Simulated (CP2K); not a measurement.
# AlF3 (SMILES F[Al](F)F) at BLYP-D3(BJ)/DZVP-MOLOPT-SR-GTH (core potential)

Aim: the vertical singlet–triplet gap of AlF3 at BLYP-D3(BJ)/DZVP-MOLOPT-SR-GTH (core potential), from 2 runs. 

Program for the calculation: CP2K 2026.2.

2 further runs of the same task are left out: 2 set aside as unsound or not needed.

### 1 The structure to begin with

The species is AlF3 (4 atoms), meant as a singlet with charge 0. SMILES: `F[Al](F)F`. The coordinates come from a PBE0-D4/def2-TZVP relaxation.

Bond lengths: F1–Al2 1.629 Å, Al2–F3 1.629 Å, Al2–F4 1.629 Å. Angles: F1–Al2–F3 120.0°, F1–Al2–F4 120.0°, F3–Al2–F4 120.0°.

### 2 A single-point energy at BLYP-D3(BJ)/DZVP-MOLOPT-SR-GTH (core potential)

molecule.inp

```
&GLOBAL
   PROJECT molecule
   RUN_TYPE ENERGY
   PRINT_LEVEL MEDIUM
&END GLOBAL

&FORCE_EVAL
   METHOD QS
   &DFT
      BASIS_SET_FILE_NAME BASIS_MOLOPT
      POTENTIAL_FILE_NAME GTH_POTENTIALS
      CHARGE 0
      MULTIPLICITY 1
      &QS
         METHOD GPW
         EPS_DEFAULT 1.0E-10
      &END QS
      &MGRID
         CUTOFF 400
         REL_CUTOFF 50
         NGRIDS 4
      &END MGRID
      &POISSON
         PERIODIC NONE
         POISSON_SOLVER MULTIPOLE
      &END POISSON
      &SCF
         SCF_GUESS ATOMIC
         EPS_SCF 1.0E-06
         MAX_SCF 80
         ADDED_MOS 5
         &DIAGONALIZATION
            ALGORITHM STANDARD
         &END DIAGONALIZATION
         &MIXING
            METHOD BROYDEN_MIXING
            ALPHA 0.4
            NBUFFER 8
         &END MIXING
      &END SCF
      &XC
         &XC_FUNCTIONAL BLYP
         &END XC_FUNCTIONAL
         &VDW_POTENTIAL
            POTENTIAL_TYPE PAIR_POTENTIAL
            &PAIR_POTENTIAL
               TYPE DFTD3(BJ)
               PARAMETER_FILE_NAME dftd3.dat
               REFERENCE_FUNCTIONAL BLYP
               R_CUTOFF 15
            &END PAIR_POTENTIAL
         &END VDW_POTENTIAL
      &END XC
      &PRINT
         &MOMENTS
            PERIODIC F
            REFERENCE COM
            MAX_MOMENT 1
         &END MOMENTS
         &MO ON
            ENERGIES T
            OCCUPATION_NUMBERS T
            NDIGITS 6
            &EACH
               QS_SCF 0
            &END EACH
            ADD_LAST NUMERIC
         &END MO
         &HIRSHFELD OFF
         &END HIRSHFELD
      &END PRINT
   &END DFT
   &SUBSYS
      &CELL
         ABC [angstrom] 9.3 9.1 8.9
         PERIODIC NONE
      &END CELL
      &COORD
         UNIT bohr
         F      1.6240495    -1.3654972     2.2301981
         Al     0.0000000    -0.0000189     0.0000000
         F     -2.7226040    -1.1575139    -0.8505846
         F      1.0985545     2.5230300    -1.3795757
      &END COORD
      &TOPOLOGY
         &CENTER_COORDINATES
         &END CENTER_COORDINATES
      &END TOPOLOGY
      &KIND F
         BASIS_SET DZVP-MOLOPT-SR-GTH-q7
         POTENTIAL GTH-BLYP-q7
      &END KIND
      &KIND Al
         BASIS_SET DZVP-MOLOPT-SR-GTH-q3
         POTENTIAL GTH-BLYP-q3
      &END KIND
   &END SUBSYS
&END FORCE_EVAL
```

On the command line:

```bash
OMP_NUM_THREADS=1 cp2k.psmp -i molecule.inp -o molecule.out
```

The log of the run:

```text
CP2K| version string:                                       CP2K version 2026.2
[...]
 GLOBAL| Method name                                                        CP2K
[...]
 GLOBAL| Run type                                                         ENERGY
[...]
 DFT| Spin restricted Kohn-Sham (RKS) calculation                            RKS
 DFT| Multiplicity                                                             1
[...]
 DFT| Charge                                                                   0
[...]
 FUNCTIONAL| BECKE88:
 FUNCTIONAL| LYP:
[...]
 QS| Method:                                                                 GPW
[...]
 QS| Density cutoff [a.u.]:                                                200.0
[...]
 QS| Relative density cutoff [a.u.]:                                        25.0
[...]
                             - Atoms:                                          4
[...]
                             - Spherical basis functions:                     52
[...]
 Number of electrons:                                                         24
[...]
     1 NoMix/Diag. 0.40E+00    0.7     1.49661881       -74.7016913784 -7.47E+01
[...]
    21 Broy./Diag. 0.40E+00    0.9     0.00000049       -74.9864642950  1.42E-05
  *** SCF run converged in    21 steps ***
[...]
  Overlap energy of the core charge distribution:               0.00000001324312
  Self energy of the core charge distribution:               -199.56215042734271
  Core Hamiltonian energy:                                     55.91650755460222
  Hartree energy:                                              83.55336137488598
  Exchange-correlation energy:                                -14.89111718307426
  Dispersion energy:                                           -0.00306562728770
  Total energy:                                               -74.98646429497335
[...]
                     Mulliken Population Analysis
 #  Atom  Element  Kind  Atomic population                           Net charge
       1     F        1          7.411273                             -0.411273
       2     Al       2          1.767448                              1.232552
       3     F        1          7.410278                             -0.410278
       4     F        1          7.411002                             -0.411002
 # Total charge                             24.000000                 -0.000000
[...]
  Dipole moment [Debye]
    X=  0.9771799E-02 Y= -0.5419056E-02 Z= -0.1143095E-01  Total=      0.0159850
 ENERGY| Total FORCE_EVAL ( QS ) energy [hartree]            -74.986464294973345
[...]
```

Wall time 20 s (1 thread of Arm Neoverse V1, shared host); peak memory 1.2 GiB.

### 3 The triplet, same level

molecule.xyz

```xyz
4

F      0.859410    -0.722590     1.180170
Al     0.000000    -0.000010     0.000000
F     -1.440740    -0.612530    -0.450110
F      0.581330     1.335130    -0.730040
```

run.inp

```
&FORCE_EVAL
 METHOD QS
 &DFT
  BASIS_SET_FILE_NAME BASIS_MOLOPT
  POTENTIAL_FILE_NAME GTH_POTENTIALS
  MULTIPLICITY 3
  UNRESTRICTED_KOHN_SHAM T
  ! Quickstep
  &QS
   METHOD GPW
   EPS_DEFAULT 1.0E-10
  &END QS
  ! real-space grids
  &MGRID
   CUTOFF 400
   REL_CUTOFF 50
   NGRIDS 4
  &END MGRID
  ! isolated system
  &POISSON
   PERIODIC NONE
   POISSON_SOLVER MULTIPOLE
  &END POISSON
  ! SCF settings
  &SCF
   SCF_GUESS ATOMIC
   EPS_SCF 1.0E-05
   MAX_SCF 40
   &OT
    MINIMIZER DIIS
    PRECONDITIONER FULL_ALL
   &END OT
   &OUTER_SCF
    EPS_SCF 1.0E-05
    MAX_SCF 2
   &END OUTER_SCF
  &END SCF
  ! functional
  &XC
   &XC_FUNCTIONAL BLYP
   &END XC_FUNCTIONAL
   &VDW_POTENTIAL
    POTENTIAL_TYPE PAIR_POTENTIAL
    &PAIR_POTENTIAL
     TYPE DFTD3(BJ)
     PARAMETER_FILE_NAME dftd3.dat
     REFERENCE_FUNCTIONAL BLYP
     R_CUTOFF 15
    &END PAIR_POTENTIAL
   &END VDW_POTENTIAL
  &END XC
  ! extra output
  &PRINT
   &MOMENTS
    PERIODIC F
    REFERENCE COM
    MAX_MOMENT 1
   &END MOMENTS
   &MO_CUBES
    NLUMO 2
    NHOMO -1
    WRITE_CUBE F
   &END MO_CUBES
   &HIRSHFELD OFF
   &END HIRSHFELD
  &END PRINT
 &END DFT
 &SUBSYS
  &CELL
   ABC 9.3 9.1 8.9
   PERIODIC NONE
  &END CELL
  &TOPOLOGY
   COORD_FILE_NAME molecule.xyz
   COORD_FILE_FORMAT XYZ
   &CENTER_COORDINATES
   &END CENTER_COORDINATES
  &END TOPOLOGY
  &KIND F
   BASIS_SET DZVP-MOLOPT-SR-GTH-q7
   POTENTIAL GTH-BLYP-q7
  &END KIND
  &KIND Al
   BASIS_SET DZVP-MOLOPT-SR-GTH-q3
   POTENTIAL GTH-BLYP-q3
  &END KIND
 &END SUBSYS
&END FORCE_EVAL

&GLOBAL
 PROJECT_NAME run
 RUN_TYPE ENERGY
 PRINT_LEVEL MEDIUM
&END GLOBAL
```

On the command line:

```bash
OMP_NUM_THREADS=1 cp2k.psmp -i run.inp > run.out 2>&1
```

The log of the run (excerpt; [...] marks lines left out):

```text
CP2K| version string:                                       CP2K version 2026.2
[...]
 GLOBAL| Method name                                                        CP2K
[...]
 GLOBAL| Run type                                                         ENERGY
[...]
 DFT| Spin unrestricted (spin-polarized) Kohn-Sham calculation               UKS
 DFT| Multiplicity                                                             3
[...]
 DFT| Charge                                                                   0
[...]
 FUNCTIONAL| BECKE88:
 FUNCTIONAL| LYP:
[...]
 QS| Method:                                                                 GPW
[...]
 QS| Density cutoff [a.u.]:                                                200.0
[...]
 QS| Relative density cutoff [a.u.]:                                        25.0
[...]
                             - Atoms:                                          4
[...]
                             - Spherical basis functions:                     52
[...]
 Number of electrons:                                                         13
[...]
     1 OT DIIS     0.15E+00    1.4     0.04894546       -73.7625778191 -7.38E+01
[...]
     5 OT DIIS     0.15E+00    1.4     0.00000645       -74.7227072143 -1.62E-07
  *** SCF run converged in     5 steps ***
[...]
  Overlap energy of the core charge distribution:               0.00000001324312
  Self energy of the core charge distribution:               -199.56215042734271
  Core Hamiltonian energy:                                     55.90581399663290
  Hartree energy:                                              83.67991526622272
  Exchange-correlation energy:                                -14.74322043581180
  Dispersion energy:                                           -0.00306562727220
  Total energy:                                               -74.72270721432795
[...]
                     Mulliken Population Analysis
 #  Atom  Element  Kind  Atomic population (alpha,beta) Net charge  Spin moment
       1     F        1         3.709507     3.421224    -0.130732     0.288283
       2     Al       2         1.871752     0.737968     0.390280     1.133784
       3     F        1         3.708994     3.419287    -0.128281     0.289707
[...]
  Dipole moment [Debye]
    X=  0.2314604E-01 Y= -0.1055748E-01 Z= -0.2150360E-01  Total=      0.0333107
[...]
 HOMO - LUMO gap [eV] :    0.675801
 ENERGY| Total FORCE_EVAL ( QS ) energy [hartree]            -74.722707214327954
[...]
```

Run time: 74 s. Hardware: 1 thread of Arm Neoverse V1, shared host; peak memory 0.87 GiB.

### 4 Results

Level: BLYP-D3(BJ)/DZVP-MOLOPT-SR-GTH (core potential).

```
                                        quantity         value
                           singlet: total energy  -74.98646 Eh
                          singlet: dipole moment        0.02 D
                            singlet: HOMO energy      -9.55 eV
                            singlet: LUMO energy      -2.29 eV
                          singlet: HOMO–LUMO gap       7.26 eV
                      singlet: dispersion energy  -8.05 kJ/mol
                           triplet: total energy  -74.72271 Eh
                          triplet: dipole moment        0.03 D
     triplet: HOMO energy (highest over α and β)      -3.06 eV
                      triplet: dispersion energy  -8.05 kJ/mol
                                   triplet: ⟨S²⟩         2.005
vertical energy of the triplet above the singlet      7.177 eV
```

In words: At this shape the triplet lies 7.18 eV (166 kcal/mol) above the singlet.
